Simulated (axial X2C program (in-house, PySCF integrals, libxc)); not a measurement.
# DbAl: EOM-EE-CCSD levels

Aim: EOM-EE-CCSD levels of DbAl, with spin–orbit coupling in the Hamiltonian from the start.

Program: an in-house X2C program for linear molecules on PySCF integrals. Level of theory: two-component X2C with atomic mean-field terms, Db dyall-acv3z, Al dyall-av3z. These are calculated values, not measurements.

## 1. Set-up

The input, task.json:

```json
{"zs": [105, 13], "q": 0, "bas": ["dyall-acv3z", "dyall-av3z"], "r0": 2.75, "eom": "ee", "thr": -2.0, "nmax": 88}
```

Keys: zs atomic numbers; q charge; bas basis sets; r0 starting distance in Å; eom kind of EOM run; thr threshold in hartree for freezing inner shells (an s shell follows its p shell); nmax most natural virtual spinors.

Started as:

```bash
python soeom.py task.json out
```

Nuclei are Gaussian, cores are contracted, and the Gaunt term is on.

## 2. EOM-EE-CCSD at 2.575 Å

Reference: the closed shell DbAl; 16 electrons correlated, 88 virtual spinors; roots sought by Ω: 0: 5, 1: 4, 2: 3, 3: 1.

Output:

```text
two-component X2C + atomic mean field  HF
basis functions 296  fitting functions 1364  grid points 5084
iter        total energy     max residual
   1     -39873.204269708     2.81e+00
   2     -39873.258434744     1.79e-02
   3     -39873.261735215     1.25e-01
   4     -39873.264579768     1.24e-01
   5     -39873.266205445     2.71e-02
   6     -39873.267215043     4.53e-02
   7     -39873.267506813     3.29e-02
   8     -39873.267699567     2.76e-03
   9     -39873.267776459     1.01e-02
  10     -39873.267810092     7.17e-03
  11     -39873.267827796     7.48e-04
  12     -39873.267835767     2.08e-03
  13     -39873.267839465     1.93e-03
  14     -39873.267840500     5.48e-04
  15     -39873.267840678     5.19e-05
  16     -39873.267840709     1.19e-04
  17     -39873.267840718     4.43e-05
  18     -39873.267840720     4.43e-06
  19     -39873.267840721     1.77e-05
  20     -39873.267840721     1.12e-05
  21     -39873.267840722     1.55e-06
converged
one-electron -54359.11549793  Coulomb 14891.33805034  exact exchange -636.74040410  xc functional 0.00000000  nuclear repulsion 280.51529822  atomic mean-field constant -49.26528725
correlated 16  virtual 366  natural virtual 88  E(MP2) -0.396367960  MP2 remainder -0.101446801
iter   CCSD correlation   residual
   1     -0.295392875   2.17e-01
   2     -0.309743336   1.20e-01
   3     -0.315979666   7.10e-02
   4     -0.316948946   3.88e-02
   5     -0.318536728   2.39e-02
   6     -0.319111671   1.39e-02
   7     -0.319219167   6.77e-03
   8     -0.319418421   3.74e-03
   9     -0.319376664   2.19e-03
  10     -0.319416345   1.42e-03
  11     -0.319404117   8.82e-04
  12     -0.319413834   5.32e-04
  13     -0.319417033   2.77e-04
  14     -0.319418381   1.47e-04
  15     -0.319419181   8.39e-05
  16     -0.319419263   4.05e-05
  17     -0.319419233   2.22e-05
  18     -0.319419211   1.27e-05
  19     -0.319419125   7.68e-06
  20     -0.319419123   5.12e-06
(T) -0.018387368  T1 0.0894  D1 0.2186  max T2 0.056
EOM-EE-CCSD roots
2*Omega      energy/Eh   energy/eV  one-particle weight
    0       0.01564960      0.4258      0.936
    0       0.04510943      1.2275      0.917
    0       0.04558341      1.2404      0.912
    0       0.04888657      1.3303      0.906
    0       0.04987395      1.3571      0.913
    2       0.02444709      0.6652      0.929
    2       0.03792423      1.0320      0.928
    2       0.04243308      1.1547      0.916
    2       0.04922632      1.3395      0.919
    4       0.02869058      0.7807      0.930
    4       0.03892415      1.0592      0.913
    4       0.04849407      1.3196      0.912
    6       0.03936759      1.0712      0.914
```

T1 in the output is the amplitude norm over the root of the electron number; divide by √2 for the Lee–Taylor value.

```
 Ω  excitation (eV)                             hole                         particle  singles weight
0⁻            0.426             50% Db dδ, 41% Db dπ  40% Db dδ, 28% Db dπ, 21% Al pπ            0.94
 1            0.665             50% Db dδ, 41% Db dπ  52% Db dσ, 16% Db pπ, 15% Al pπ            0.93
 2            0.781             50% Db dδ, 41% Db dπ  31% Db pπ, 30% Db dσ, 12% Db pσ            0.93
 1            1.032             50% Db dδ, 41% Db dπ  44% Db dπ, 28% Db pπ, 11% Db pσ            0.93
 2            1.059             50% Db dδ, 41% Db dπ  41% Db dπ, 22% Db dσ, 15% Al pσ            0.91
 3            1.071             50% Db dδ, 41% Db dπ  36% Db dδ, 26% Al pπ, 24% Db dπ            0.91
 1            1.155             50% Db dδ, 41% Db dπ  33% Db dπ, 27% Db dσ, 16% Al pσ            0.92
0⁻            1.227  29% Db dπ, 17% Al pπ, 15% Db dσ  31% Db dσ, 26% Db pπ, 23% Al pπ            0.92
0⁺            1.240  29% Db dπ, 17% Al pπ, 15% Al pσ  39% Db dσ, 21% Al pπ, 12% Al pσ            0.91
 2            1.320  28% Db dπ, 17% Al pπ, 16% Al pσ  38% Al pπ, 29% Db dδ, 18% Db dπ            0.91
0⁺            1.330             50% Db dδ, 41% Db dπ  39% Db dδ, 28% Db dπ, 23% Al pπ            0.91
 1            1.340  29% Db dπ, 17% Al pπ, 16% Al pσ  36% Al pπ, 30% Db dδ, 18% Db dπ            0.92
0⁻            1.357  30% Db dπ, 16% Db dσ, 16% Al pπ  46% Db dπ, 16% Db pπ, 14% Al pσ            0.91
```

Run time: 68 s. Hardware: 1 thread of Arm Neoverse V2, shared host; peak memory 1.1 GiB.

## 3. Outcome

```
              quantity                          value
lowest root at 2.575 Å               Ω = 0⁻, 0.426 eV
             next root  Ω = 1, about 1930 cm⁻¹ higher
   T1 of the reference                          0.063
```

What this shows: The lowest root lies 0.43 eV above the closed-shell reference. Errors of 0.1 to 0.3 eV are usual at this size, and roots led by higher excitations are left out, so the list is incomplete, and low states of that kind can be missing. The reference has multireference character, which lowers the reliability.
